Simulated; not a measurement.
# ZrTi5N6: a closer look at a trial structure, part 3 of 3

The task, for ZrTi5N6: compute bands, density of states and charges, tighten the relaxation and compute its phonons.

DFT PBE, scalar-relativistic, plane waves, PAW.

## (5) Force constants and dispersion

input.yaml

```yaml
crystal:
  lattice:
    - [3.0612236116, 0.0, 0.0]
    - [0.0, 3.0612236116, 0.0]
    - [0.0, 0.0, 12.9408233186]
  atoms:
    - { symbol: Zr, position: [0.5, 0.5, 0.5] }
    - { symbol: Ti, position: [0.0, 0.0, 0.6777266933] }
    - { symbol: Ti, position: [0.0, 0.0, 0.3222733067] }
    - { symbol: Ti, position: [0.5, 0.5, 0.1635397156] }
    - { symbol: Ti, position: [0.0, 0.0, 0.0] }
    - { symbol: Ti, position: [0.5, 0.5, 0.8364602844] }
    - { symbol: "N", position: [0.0, 0.0, 0.8376580244] }
    - { symbol: "N", position: [0.5, 0.5, 0.6739736436] }
    - { symbol: "N", position: [0.0, 0.0, 0.5] }
    - { symbol: "N", position: [0.5, 0.5, 0.3260263564] }
    - { symbol: "N", position: [0.0, 0.0, 0.1623419756] }
    - { symbol: "N", position: [0.5, 0.5, 0.0] }
basis:
  ecutwfc: 420
kpoints:
  mp_grid: { grid: [12, 12, 4] }
hamiltonian:
  xc: pbe
scf:
  occupations: { method: fermi_dirac, width: 0.15 }
output:
  eigenvalues: true
phonons:
  method: dfpt
  qmesh: [2, 2, 1]
  temperatures: { t_max: 1000, t_step: 100 }
  qpath:
    path:
      - [[0.0, 0.0, 0.0], [0.0, 0.5, 0.0], [0.5, 0.5, 0.0], [0.0, 0.0, 0.0], [0.0, 0.0, 0.5], [0.0, 0.5, 0.5], [0.5, 0.5, 0.5], [0.0, 0.0, 0.5]]
      - [[0.0, 0.5, 0.0], [0.0, 0.5, 0.5]]
      - [[0.5, 0.5, 0.0], [0.5, 0.5, 0.5]]
    npoints: 8
```

Run with:

```bash
$ dft run input.yaml --threads 1 --pin off --max-ram 2560MiB --backend cpu --events-out ev --progress --plain --runs-dir out
```

The program printed:

```text
Warning: RAYON_NUM_THREADS=1 ignored (pool sized by the plan → 1); use --threads N
band count auto-derived: 65 (N_el = 102.0; filled up to band 51; 63 by the electrons, moments and atoms)
Engine: dft, x86_64-unknown-linux-gnu
Pseudopotentials: kind: paw
Pseudopotential: Zr, paw, valence charge 12, recommended cutoff 420 eV (normal), Zr.paw
Pseudopotential: Ti, paw, valence charge 12, recommended cutoff 420 eV (normal), Ti.paw
Pseudopotential: N, paw, valence charge 5, recommended cutoff 420 eV (normal), N.paw
Functional definition: PBE
  parameter kappa = 0.804
  parameter beta = 0.06672455060314922
  exchange = pbe_x(kappa = kappa, mu = beta*pi^2/3)
  correlation = pbe_c(beta = beta)
Crystal: 12 atoms, lattice volume = 121.270 Å³
Basis set: ecut = 420 eV, 2355 PW (Γ), exchange–correlation on 48×48×180 points (8 copies of the dense FFT grid, shifted against one another)
Bands: 65, of which v1, the nominal top of the filled ones, is band 51 counted from 1 (50 counted from 0)
Symmetry: 16 space group operations
k-points: 84 of 576
Non-local potential: Zr, projectors of the file, l = 0: 3, l = 1: 2, l = 2: 2, l = 3: 2
Non-local potential: Ti, projectors of the file, l = 0: 3, l = 1: 2, l = 2: 3, l = 3: 1
Non-local potential: N, projectors of the file, l = 0: 2, l = 1: 2, l = 2: 1
PAW form: soft (Blöchl's): semilocal exchange-correlation on the pseudo side does not see the compensation charge
PAW one-centre angular grid: Zr, 590 points (default); XC on 64 Gauss nodes
PAW one-centre angular grid: Ti, 590 points (default); XC on 64 Gauss nodes
PAW one-centre angular grid: N, 110 points (default); XC on 64 Gauss nodes
Initial density: superposition of atomic densities (neutral atoms: chi_scale 0, normalization atom), corrected by the library's trained network
Initial wavefunctions: pseudopotential atomic-orbital guess
Functional: x = pbe(κ = 0.804, μ = 0.2195149727645171), c = pbe(β = 0.06672455060314922)
SCF iter   1: F=—  HF=-19006.553606 eV  |F-HF|=—  |Δ(HF+E_count)|=         —  Δρ=2.76e-3  dr2=1.06e-2  ethr=1.77e-3  ⟨swp⟩=5.5  Hψ=45530  notcnv=0  defer=29
automatic band count: the SCF goes on with 79 bands, as 65 were too few: they end inside the smearing window of the response
preconditioner: auto → Kerker (q_TF=auto, 2.651 Å⁻¹)  [metal: Δε(μ)=0.014 eV  Ē_g=9.834 eV  σ=0.150 eV  W_gap=0.02  n_scr=38 (ndim 8)  ℏωp=24.8 eV  f_vac=0.000  D(μ)=4.93/eV (n_scr^D=38)]
SCF iter   2: F=—  HF=-19006.552019 eV  |F-HF|=—  |Δ(HF+E_count)|=   1.59e-3  Δρ=1.47e-3  dr2=3.36e-3  ethr=1.04e-5  ⟨swp⟩=1.4  Hψ=7916  notcnv=0  defer=8
SCF iter   3: F=—  HF=-19006.551764 eV  |F-HF|=—  |Δ(HF+E_count)|=   2.55e-4  Δρ=2.62e-4  dr2=1.48e-4  ethr=3.30e-6  ⟨swp⟩=2.1  Hψ=8975  notcnv=0  defer=8
SCF iter   4: F=—  HF=-19006.551735 eV  |F-HF|=—  |Δ(HF+E_count)|=   2.99e-5  Δρ=6.99e-5  dr2=1.13e-5  ethr=1.45e-7  ⟨swp⟩=2.4  Hψ=8963  notcnv=0  defer=8
SCF iter   5: F=—  HF=-19006.551739 eV  |F-HF|=—  |Δ(HF+E_count)|=   4.13e-6  Δρ=1.97e-5  dr2=9.74e-7  ethr=1.11e-8  ⟨swp⟩=1.2  Hψ=6610  notcnv=0  defer=8
SCF iter   6: F=—  HF=-19006.551729 eV  |F-HF|=—  |Δ(HF+E_count)|=   1.01e-5  Δρ=3.86e-6  dr2=3.24e-8  ethr=9.54e-10  ⟨swp⟩=1.5  Hψ=7139  notcnv=0  defer=8
SCF iter   7: F=—  HF=-19006.551729 eV  |F-HF|=—  |Δ(HF+E_count)|=  8.59e-10  Δρ=9.01e-7  dr2=2.40e-9  ethr=3.17e-11  ⟨swp⟩=2.2  Hψ=8199  notcnv=0  defer=8
SCF iter   8: F=—  HF=-19006.551729 eV  |F-HF|=—  |Δ(HF+E_count)|=  2.66e-10  Δρ=2.84e-7  dr2=2.02e-10  ethr=2.36e-12  ⟨swp⟩=2.5  Hψ=9355  notcnv=0  defer=8
SCF iter   9: F=—  HF=-19006.551729 eV  |F-HF|=—  |Δ(HF+E_count)|=  2.55e-11  Δρ=8.97e-8  dr2=2.67e-11  ethr=1.00e-12  ⟨swp⟩=1.0  Hψ=6538  notcnv=0  defer=8
SCF iter  10: F=-19006.551729 eV  HF=-19006.551729 eV  |F-HF|=0.00e0  |Δ(HF+E_count)|=  1.09e-11  Δρ=2.42e-8  dr2=2.37e-12  ethr=1.00e-12  ⟨swp⟩=8.2  Hψ=21684  notcnv=0
SCF 1 converged in 10 iterations: F = -19006.551729 eV  dr2 = 2.37e-12
phonons: the bands overlap, so this run is a metal and interpolates without the dipole-dipole term. If the crystal is really an insulator or semiconductor, its LO-TO splitting is missing
NSCF: frozen V_eff on 84 k-points
NSCF: frozen V_eff on 147 k-points
DFPT response loops at q = (0, 0, 0) (fractional): preconditioner auto → Kerker (q_TF=auto, 2.651 Å⁻¹) (partly filled bands, converged f_vac=0.000); β = 1.00, the filter's whole step (`scf.mixing.beta` (0.50) is not read by the response loops under this deck's `scf.mixing.preconditioner`; to damp them name `kerker` or `kerker_dos`, under which they read `scf.mixing.beta`, and type it under 1.00, their step now; both keys bind the ground state too); Broyden in place of MSR1
the response loops of the zone centre start from zero, take more passes and end by a threshold: the memory limit or budget leaves too little room for the subspace of the ground state's own states beside the solves, or none could be made (phonons.method)
```

Run time: 42 min. Hardware: 1 thread of Intel Xeon 6975P-C (Granite Rapids), shared host.

Time ran out before the run ended; nothing from it is used below.

## (6) Phonons at the zone centre

input.yaml: that of step 5 with these lines changed.

```diff
@@ -30,9 +30 @@
   method: dfpt
-  qmesh: [2, 2, 1]
-  temperatures: { t_max: 1000, t_step: 100 }
-  qpath:
-    path:
-      - [[0.0, 0.0, 0.0], [0.0, 0.5, 0.0], [0.5, 0.5, 0.0], [0.0, 0.0, 0.0], [0.0, 0.0, 0.5], [0.0, 0.5, 0.5], [0.5, 0.5, 0.5], [0.0, 0.0, 0.5]]
-      - [[0.0, 0.5, 0.0], [0.0, 0.5, 0.5]]
-      - [[0.5, 0.5, 0.0], [0.5, 0.5, 0.5]]
-    npoints: 8
```

Run with:

```bash
$ dft run input.yaml --threads 1 --pin off --max-ram 2560MiB --backend cpu --events-out ev --progress --plain --runs-dir out
```

The program printed:

```text
Warning: RAYON_NUM_THREADS=1 ignored (pool sized by the plan → 1); use --threads N
band count auto-derived: 65 (N_el = 102.0; filled up to band 51; 63 by the electrons, moments and atoms)
zone centre: on kpoints.mp_grid the ground state, and the responses unless they are solved on pairs of k-points, stand on 147 of the mesh's 576 k-points, reduced under 4 symmetry operations, with k and −k counted as one. Each operation leaves every solved displacement unchanged or reverses it
[... 10 set-up lines as earlier in the session ...]
Crystal: 12 atoms, lattice volume = 121.270 Å³
Basis set: ecut = 420 eV, 2355 PW (Γ), exchange–correlation on 48×48×180 points (8 copies of the dense FFT grid, shifted against one another)
Bands: 65, of which v1, the nominal top of the filled ones, is band 51 counted from 1 (50 counted from 0)
[... 1 set-up line as earlier in the session ...]
k-points: 147 of 576 (irreducible under 4 space group operations, time reversal used)
[... 10 set-up lines as earlier in the session ...]
SCF iter   1: F=—  HF=-19006.553620 eV  |F-HF|=—  |Δ(HF+E_count)|=         —  Δρ=2.76e-3  dr2=1.06e-2  ethr=1.77e-3  ⟨swp⟩=5.5  Hψ=79800  notcnv=0  defer=46
automatic band count: the SCF goes on with 79 bands, as 65 were too few: they end inside the smearing window of the response
preconditioner: auto → Kerker (q_TF=auto, 2.651 Å⁻¹)  [metal: Δε(μ)=0.014 eV  Ē_g=9.834 eV  σ=0.150 eV  W_gap=0.02  n_scr=38 (ndim 8)  ℏωp=24.8 eV  f_vac=0.000  D(μ)=4.93/eV (n_scr^D=38)]
SCF iter   2: F=—  HF=-19006.552021 eV  |F-HF|=—  |Δ(HF+E_count)|=   1.60e-3  Δρ=1.47e-3  dr2=3.36e-3  ethr=1.04e-5  ⟨swp⟩=1.3  Hψ=13760  notcnv=0  defer=12
SCF iter   3: F=—  HF=-19006.551767 eV  |F-HF|=—  |Δ(HF+E_count)|=   2.54e-4  Δρ=2.62e-4  dr2=1.48e-4  ethr=3.30e-6  ⟨swp⟩=2.1  Hψ=15654  notcnv=0  defer=12
SCF iter   4: F=—  HF=-19006.551739 eV  |F-HF|=—  |Δ(HF+E_count)|=   2.84e-5  Δρ=7.00e-5  dr2=1.13e-5  ethr=1.45e-7  ⟨swp⟩=2.5  Hψ=15713  notcnv=0  defer=12
SCF iter   5: F=—  HF=-19006.551736 eV  |F-HF|=—  |Δ(HF+E_count)|=   2.83e-6  Δρ=1.97e-5  dr2=9.61e-7  ethr=1.11e-8  ⟨swp⟩=1.2  Hψ=11622  notcnv=0  defer=12
SCF iter   6: F=—  HF=-19006.551729 eV  |F-HF|=—  |Δ(HF+E_count)|=   7.34e-6  Δρ=3.85e-6  dr2=3.26e-8  ethr=9.42e-10  ⟨swp⟩=1.4  Hψ=12400  notcnv=0  defer=12
SCF iter   7: F=—  HF=-19006.551729 eV  |F-HF|=—  |Δ(HF+E_count)|=  9.75e-10  Δρ=8.80e-7  dr2=2.36e-9  ethr=3.20e-11  ⟨swp⟩=2.1  Hψ=13949  notcnv=0  defer=12
SCF iter   8: F=—  HF=-19006.551729 eV  |F-HF|=—  |Δ(HF+E_count)|=  2.47e-10  Δρ=2.77e-7  dr2=1.85e-10  ethr=2.32e-12  ⟨swp⟩=2.6  Hψ=16532  notcnv=0  defer=12
SCF iter   9: F=—  HF=-19006.551729 eV  |F-HF|=—  |Δ(HF+E_count)|=  2.91e-11  Δρ=8.90e-8  dr2=2.79e-11  ethr=1.00e-12  ⟨swp⟩=1.0  Hψ=11427  notcnv=0  defer=12
SCF iter  10: F=-19006.551729 eV  HF=-19006.551729 eV  |F-HF|=0.00e0  |Δ(HF+E_count)|=  3.64e-12  Δρ=2.45e-8  dr2=2.30e-12  ethr=1.00e-12  ⟨swp⟩=8.3  Hψ=38001  notcnv=0
SCF 1 converged in 10 iterations: F = -19006.551729 eV  dr2 = 2.30e-12
DFPT response loops at Γ: preconditioner auto → Kerker (q_TF=auto, 2.651 Å⁻¹) (partly filled bands, converged f_vac=0.000); β = 1.00, the filter's whole step (`scf.mixing.beta` (0.50) is not read by the response loops under this deck's `scf.mixing.preconditioner`; to damp them name `kerker` or `kerker_dos`, under which they read `scf.mixing.beta`, and type it under 1.00, their step now; both keys bind the ground state too); Broyden in place of MSR1
the response loops of the zone centre start from zero, take more passes and end by a threshold: the memory limit or budget leaves too little room for the subspace of the ground state's own states beside the solves, or none could be made (phonons.method)
```

Wall time 14 min (1 thread of Intel Xeon 6975P-C (Granite Rapids), shared host).

Time ran out before the run ended; nothing from it is used below.

## (7) Summary of results

This closing draws on all 3 parts.

| quantity | value |
| --- | --- |
| gap | none (metal) |
| states at the Fermi level | 4.71 per eV per cell |

It comes out metallic. Of the projected weight within 0.25 eV of the Fermi level, the largest part is Ti 3d (78 %).
